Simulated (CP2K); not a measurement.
**C3H6Be (BeMe(vinyl)): PM3**

What is the vertical ionisation energy of C3H6Be (BeMe(vinyl)) at PM3? 

Program for the calculation: CP2K 2026.2.

## Step 1: The molecule

The species is C3H6Be (10 atoms), meant as a singlet with charge 0. As SMILES, `C=[CH][Be][CH3]`. Geometry: a GFN2-xTB relaxation, a rough one for these elements and not checked as a minimum.

Bond lengths: Be1–C2 1.726 Å, Be1–C6 1.705 Å, C6–C7 1.333 Å, C2–H3 1.091 Å, C2–H4 1.091 Å, C2–H5 1.091 Å, C6–H8 1.092 Å, C7–H9 1.080 Å, C7–H10 1.085 Å. Some angles: C2–Be1–C6 178.2°, Be1–C6–C7 124.5°, Be1–C2–H3 114.3°, Be1–C2–H4 114.4°, Be1–C2–H5 113.7°, Be1–C6–H8 122.7°, C7–C6–H8 112.8°, C6–C7–H9 122.3°, C6–C7–H10 123.2°, H3–C2–H4 104.5°.

## Step 2: Energy and gradient at PM3

Contents of calc.inp:

```
&GLOBAL
    PROJECT calc
    RUN_TYPE ENERGY_FORCE
    PRINT_LEVEL MEDIUM
&END

&FORCE_EVAL
    METHOD QUICKSTEP
    &DFT
        CHARGE 0
        MULTIPLICITY 1
        ! Quickstep
        &QS
            METHOD PM3
            EPS_DEFAULT 1.0E-10
            &SE
                &COULOMB
                    CUTOFF [angstrom] 50
                    RC_RANGE [angstrom] 0
                &END
                &EXCHANGE
                    CUTOFF [angstrom] 50
                    RC_RANGE [angstrom] 0
                &END
            &END
        &END
        &POISSON
            PERIODIC NONE
            POISSON_SOLVER ANALYTIC
        &END
        ! self-consistent field
        &SCF
            SCF_GUESS ATOMIC
            EPS_SCF 1.0E-06
            MAX_SCF 80
            &DIAGONALIZATION
                ALGORITHM STANDARD
            &END
            &MIXING
                METHOD DIRECT_P_MIXING
                ALPHA 0.4
            &END
        &END
        ! extra output
        &PRINT
            &MOMENTS
                PERIODIC F
                REFERENCE COM
                MAX_MOMENT 1
            &END
            &MO ON
                ENERGIES T
                OCCUPATION_NUMBERS T
                NDIGITS 6
                &EACH
                    QS_SCF 0
                &END
                ADD_LAST NUMERIC
            &END
            &HIRSHFELD OFF
            &END
        &END
    &END
    ! atoms, cell and kinds
    &SUBSYS
        ! vacuum box
        &CELL
            ABC [angstrom] 13.6 15 17.7
            PERIODIC NONE
        &END
        &COORD
            Be     6.649220     6.991165     9.535245
            C      6.636110     6.961305    11.261275
            H      5.989100     7.710815    11.718305
            H      7.610900     7.125275    11.721955
            H      6.293230     6.014265    11.681065
            C      6.645370     6.970015     7.830005
            C      6.927970     8.022285     7.062055
            H      6.401590     6.077185     7.251115
            H      7.187110     8.985735     7.475295
            H      6.917680     7.985415     5.978045
        &END
    &END
    ! extra output
    &PRINT
        &FORCES ON
        &END
    &END
&END
```

The run is started by

```console
$ OMP_NUM_THREADS=1 cp2k.psmp -i calc.inp > calc.out 2>&1
```

Log:

```text
CP2K| version string:                                       CP2K version 2026.2
 CP2K| Input file name                                                  calc.inp

 GLOBAL| Basis set file name                                           BASIS_SET
 GLOBAL| Potential file name                                           POTENTIAL
 GLOBAL| Coordinate file name                                      __STD_INPUT__
 GLOBAL| Method name                                                        CP2K
 GLOBAL| Project name                                                       calc
 GLOBAL| Run type                                                   ENERGY_FORCE
 GLOBAL| FFT library                                                       FFTW3
 GLOBAL| Diagonalization library                                       ScaLAPACK
 GLOBAL| Global print level                                               MEDIUM
 GLOBAL| Total number of message passing processes                             1
 GLOBAL| Number of threads for this process                                    1
 GLOBAL| CPU model name                                                  UNKNOWN

 CELL| Volume [angstrom^3]:                                          3610.800000
 CELL| Vector a [angstrom]:      13.600     0.000     0.000   |a| =    13.600000
 CELL| Vector b [angstrom]:       0.000    15.000     0.000   |b| =    15.000000
 CELL| Vector c [angstrom]:       0.000     0.000    17.700   |c| =    17.700000
 CELL| Angle (b,c), alpha [degree]:                                    90.000000
 CELL| Angle (a,c), beta  [degree]:                                    90.000000
 CELL| Angle (a,b), gamma [degree]:                                    90.000000
 CELL| Numerically orthorhombic:                                             YES
 CELL| Periodicity                                                          NONE

 GENERATE|  Preliminary Number of Bonds generated:                             0
 GENERATE|  Achieved consistency in connectivity generation.

                                   2008 - 2015

 SEMIEMPIRICAL|                             Coulomb Integral cutoff/taper values
 SEMIEMPIRICAL| Cutoff [a.u.]                                             94.486
 SEMIEMPIRICAL| Taper  [a.u.]                                             94.486
 SEMIEMPIRICAL| Range  [a.u.]                                              0.000

 SEMIEMPIRICAL|                            Exchange Integral cutoff/taper values
 SEMIEMPIRICAL| Cutoff [a.u.]                                             94.486
 SEMIEMPIRICAL| Taper  [a.u.]                                             94.486
 SEMIEMPIRICAL| Range  [a.u.]                                              0.000

 ATOMIC KIND INFORMATION

  1. Atomic kind: Be                                    Number of atoms:       1

     Orbital Basis Set                                          Beryllium_STO-6G

       Number of orbital shell sets:                                           2
       Number of orbital shells:                                               2
       Number of primitive Cartesian functions:                               12
       Number of Cartesian basis functions:                                    4
       Number of spherical basis functions:                                    4
       Norm type:                                                              2

     AE Potential information for                                      Beryllium
       Gaussian exponent of the core charge distribution:               2.469136
       Electronic configuration (s p d ...):                       2   0   0   0

  2. Atomic kind: C                                     Number of atoms:       3

     Orbital Basis Set                                             Carbon_STO-6G

       Number of orbital shell sets:                                           2
       Number of orbital shells:                                               2
       Number of primitive Cartesian functions:                               12
       Number of Cartesian basis functions:                                    4
       Number of spherical basis functions:                                    4
       Norm type:                                                              2

     AE Potential information for                                         Carbon
       Gaussian exponent of the core charge distribution:               3.373250
       Electronic configuration (s p d ...):                       2   2   0   0

  3. Atomic kind: H                                     Number of atoms:       6

     Orbital Basis Set                                           Hydrogen_STO-6G

       Number of orbital shell sets:                                           1
       Number of orbital shells:                                               1
       Number of primitive Cartesian functions:                                6
       Number of Cartesian basis functions:                                    1
       Number of spherical basis functions:                                    1
       Norm type:                                                              2

     AE Potential information for                                       Hydrogen
       Gaussian exponent of the core charge distribution:              12.500000
       Electronic configuration (s p d ...):                       1   0   0   0

 MOLECULE KIND INFORMATION

 All atoms are their own molecule, skipping detailed information

 TOTAL NUMBERS AND MAXIMUM NUMBERS

  Total number of            - Atomic kinds:                                   3
                             - Atoms:                                         10
                             - Shell sets:                                    14
                             - Shells:                                        14
                             - Primitive Cartesian functions:                 84
                             - Cartesian basis functions:                     22
                             - Spherical basis functions:                     22

  Maximum angular momentum of the orbital basis functions:                     1

 MODULE QUICKSTEP: ATOMIC COORDINATES IN ANGSTROM

   Atom Kind Element         X             Y             Z       Z(eff)     Mass
      1    1 Be    4      6.649220      6.991165      9.535245   2.0000   9.0122
      2    2 C     6      6.636110      6.961305     11.261275   4.0000  12.0107
      3    3 H     1      5.989100      7.710815     11.718305   1.0000   1.0079
      4    3 H     1      7.610900      7.125275     11.721955   1.0000   1.0079
      5    3 H     1      6.293230      6.014265     11.681065   1.0000   1.0079
      6    2 C     6      6.645370      6.970015      7.830005   4.0000  12.0107
      7    2 C     6      6.927970      8.022285      7.062055   4.0000  12.0107
      8    3 H     1      6.401590      6.077185      7.251115   1.0000   1.0079
      9    3 H     1      7.187110      8.985735      7.475295   1.0000   1.0079
     10    3 H     1      6.917680      7.985415      5.978045   1.0000   1.0079

 SCF PARAMETERS         Density guess:                                    ATOMIC
                        --------------------------------------------------------
                        max_scf:                                              80
                        max_scf_history:                                       0
                        max_diis:                                              4
                        --------------------------------------------------------
                        eps_scf:                                        1.00E-06
                        eps_scf_history:                                0.00E+00
                        eps_diis:                                       1.00E-01
                        eps_eigval:                                     1.00E-05
                        --------------------------------------------------------
                        level_shift [a.u.]:                             0.000000
                        --------------------------------------------------------
                        Mixing method:                           DIRECT_P_MIXING
                        --------------------------------------------------------
                        No outer SCF

 PW_GRID| Information for grid number                                          1
 PW_GRID| Cutoff [a.u.]                                                      1.0
 PW_GRID| spherical cutoff:                                                   NO
 PW_GRID|   Bounds   1             -6       5                Points:          12
 PW_GRID|   Bounds   2             -7       7                Points:          15
 PW_GRID|   Bounds   3             -7       7                Points:          15
 PW_GRID| Volume element (a.u.^3)   9.025         Volume (a.u.^3)     24366.8865
 PW_GRID| Grid span                                                    FULLSPACE

 POISSON| Solver                                                        ANALYTIC
 POISSON| Periodicity                                                       NONE

 Extrapolation method: initial_guess

 Number of electrons:                                                         20
 Number of occupied orbitals:                                                 10
 Number of molecular orbitals:                                                10

 Number of orbital functions:                                                 22
 Number of independent orbital functions:                                     22

 SCF WAVEFUNCTION OPTIMIZATION

  Step     Update method      Time    Convergence         Total energy    Change
  ------------------------------------------------------------------------------
     1 P_Mix/Diag. 0.40E+00    0.0     0.90107257       -11.4489786279 -1.14E+01
     2 P_Mix/Diag. 0.40E+00    0.0     0.53953251       -13.4097411278 -1.96E+00
     3 P_Mix/Diag. 0.40E+00    0.0     0.32299891       -14.8763485136 -1.47E+00
     4 P_Mix/Diag. 0.40E+00    0.0     0.19334199       -15.8637401573 -9.87E-01
     5 P_Mix/Diag. 0.40E+00    0.0     0.11571837       -16.4963443448 -6.33E-01
     6 P_Mix/Diag. 0.40E+00    0.0     0.07514836       -16.8912104901 -3.95E-01
     7 DIIS/Diag.  0.84E-02    0.0     0.15154768       -17.1341450749 -2.43E-01
     8 P_Mix/Diag. 0.40E+00    0.0     0.00230965       -17.5106324996 -3.76E-01
     9 DIIS/Diag.  0.18E-03    0.0     0.00273645       -17.5106350272 -2.53E-06
    10 DIIS/Diag.  0.21E-03    0.0     0.00085177       -17.5106422205 -7.19E-06
    11 DIIS/Diag.  0.36E-03    0.0     0.00028553       -17.5106407224  1.50E-06
    12 DIIS/Diag.  0.37E-03    0.0     0.00092981       -17.5106414240 -7.02E-07
    13 DIIS/Diag.  0.53E-03    0.0     0.00298378       -17.5106392881  2.14E-06
    14 DIIS/Diag.  0.39E-05    0.0     0.00001613       -17.5106432380 -3.95E-06
    15 DIIS/Diag.  0.81E-06    0.0     0.00000268       -17.5106432383 -3.12E-10
    16 DIIS/Diag.  0.31E-06    0.0     0.00000123       -17.5106432383 -6.85E-12
    17 DIIS/Diag.  0.56E-07    0.0     0.00000011       -17.5106432383 -1.10E-12

  *** SCF run converged in    17 steps ***

  Core-core repulsion energy [eV]:                            940.89865575380441
  Core Hamiltonian energy [eV]:                              -701.76288661650005
  Two-electron integral energy [eV]:                        -1431.24920774179532
  Electronic energy [eV]:                                   -1417.38749048739783

  Total energy [eV]:                                         -476.48883473359342

  Atomic reference energy [eV]:                               476.77124303729948
  Heat of formation [kcal/mol]:                                 6.51249071172274

 MO| EIGENVALUES AND OCCUPATION NUMBERS
 MO|
 MO|  Index      Eigenvalue [a.u.]        Eigenvalue [eV]             Occupation
 MO|      1              -1.189604             -32.370781               2.000000
 MO|      2              -1.046633             -28.480326               2.000000
 MO|      3              -0.729735             -19.857113               2.000000
 MO|      4              -0.571357             -15.547413               2.000000
 MO|      5              -0.520424             -14.161460               2.000000
 MO|      6              -0.483954             -13.169053               2.000000
 MO|      7              -0.483484             -13.156278               2.000000
 MO|      8              -0.418191             -11.379546               2.000000
 MO|      9              -0.393970             -10.720471               2.000000
 MO|     10              -0.379439             -10.325074               2.000000
 MO| Sum:                                                              20.000000
 MO| E(Fermi):           -0.379439 a.u.        -10.325074 eV

 POPULATION ANALYSIS

  # Atom   Element   Kind        Atomic population                    Net charge
       1      Be        1                 1.415013                      0.584987
       2      C         2                 4.382366                     -0.382366
       6      C         2                 4.386717                     -0.386717
       7      C         2                 4.125575                     -0.125575
       3      H         3                 0.961946                      0.038054
       4      H         3                 0.961796                      0.038204
       5      H         3                 0.962213                      0.037787
       8      H         3                 0.927818                      0.072182
       9      H         3                 0.941981                      0.058019
      10      H         3                 0.934574                      0.065426
 # Total charge                          20.000000                      0.000000

 SE_DIPOLE| Dipole type                                             non-periodic
 SE_DIPOLE| Moment [a.u.]          -0.00304563      -0.01306662      -0.03467408
 SE_DIPOLE| Moment [Debye]         -0.00774123      -0.03321204      -0.08813271
 SE_DIPOLE| Derivative [a.u.]       0.00000000       0.00000000       0.00000000

 ENERGY| Total FORCE_EVAL ( QS ) energy [hartree]            -17.510643238336772

 FORCES| Atomic forces [hartree/bohr]
 FORCES|   Atom     x               y               z               |f|
 FORCES|      1  1.35511784E-03  5.10653009E-03 -1.26039442E-02   1.36664700E-02
 FORCES|      2 -1.75732862E-06  1.12230168E-04 -1.67962554E-02   1.67966305E-02
 FORCES|      3 -2.59407924E-03  3.47161838E-03 -8.26882132E-03   9.33567283E-03
 FORCES|      4  4.22177682E-03  9.95221504E-04 -8.33478094E-03   9.39587349E-03
 FORCES|      5 -1.25678382E-03 -3.54322086E-03 -8.29175117E-03   9.10423292E-03
 FORCES|      6  3.12844964E-03  1.28916585E-02  7.45739261E-03   1.52182378E-02
 FORCES|      7 -5.24843738E-03 -1.98008063E-02  3.36236646E-02   3.93721837E-02
 FORCES|      8 -6.47773557E-04 -3.03529896E-03  1.30418567E-02   1.34060687E-02
 FORCES|      9  7.12510169E-04  2.46072701E-03  2.12807200E-03   3.33039616E-03
 FORCES|     10  3.30976855E-04  1.34134048E-03 -1.95543290E-03   2.39425517E-03
 FORCES| Sum    -1.31838984E-16  2.77555756E-17 -2.15105711E-16
 FORCES| Total atomic force                                       2.53815596E-16

 MEMORY| Estimated peak process memory [MiB]                                 138

 -------------------------------------------------------------------------------
 ----                             MULTIGRID INFO                            ----
 -------------------------------------------------------------------------------
 total grid count     :           930              cutoff [a.u.]            1.00

 -------------------------------------------------------------------------------
 -                                                                             -
 -                                T I M I N G                                  -
 -                                                                             -
 -------------------------------------------------------------------------------
 SUBROUTINE                       CALLS  ASD         SELF TIME        TOTAL TIME
                                MAXIMUM       AVERAGE  MAXIMUM  AVERAGE  MAXIMUM
 CP2K                                 1  1.0    0.003    0.003    0.032    0.032
 qs_forces                            1  2.0    0.000    0.000    0.025    0.025
 qs_energies                          1  3.0    0.000    0.000    0.023    0.023
 scf_env_do_scf                       1  4.0    0.000    0.000    0.022    0.022
 scf_env_do_scf_inner_loop           17  5.0    0.001    0.001    0.022    0.022
 qs_scf_new_mos                      17  6.0    0.000    0.000    0.014    0.014
 calculate_dm_sparse                 17  7.0    0.000    0.000    0.007    0.007
 cp_dbcsr_plus_fm_fm_t               17  8.0    0.000    0.000    0.007    0.007
 dbcsr_multiply_generic              17  9.0    0.000    0.000    0.006    0.006
 rebuild_ks_matrix                   18  6.8    0.000    0.000    0.006    0.006
 build_se_fock_matrix                18  7.8    0.000    0.000    0.006    0.006
 qs_ks_update_qs_env                 17  6.0    0.000    0.000    0.005    0.005
 build_fock_matrix_coulomb           18  8.8    0.001    0.001    0.004    0.004
 qs_init_subsys                       1  2.0    0.001    0.001    0.003    0.003
 copy_dbcsr_to_fm                    17  7.0    0.000    0.000    0.002    0.002
 -------------------------------------------------------------------------------

 -------------------------------------------------------------------------------
```

Wall time 0.28 s (1 thread of Arm Neoverse V1, shared host).

(Part 1 of 2 ends here.)
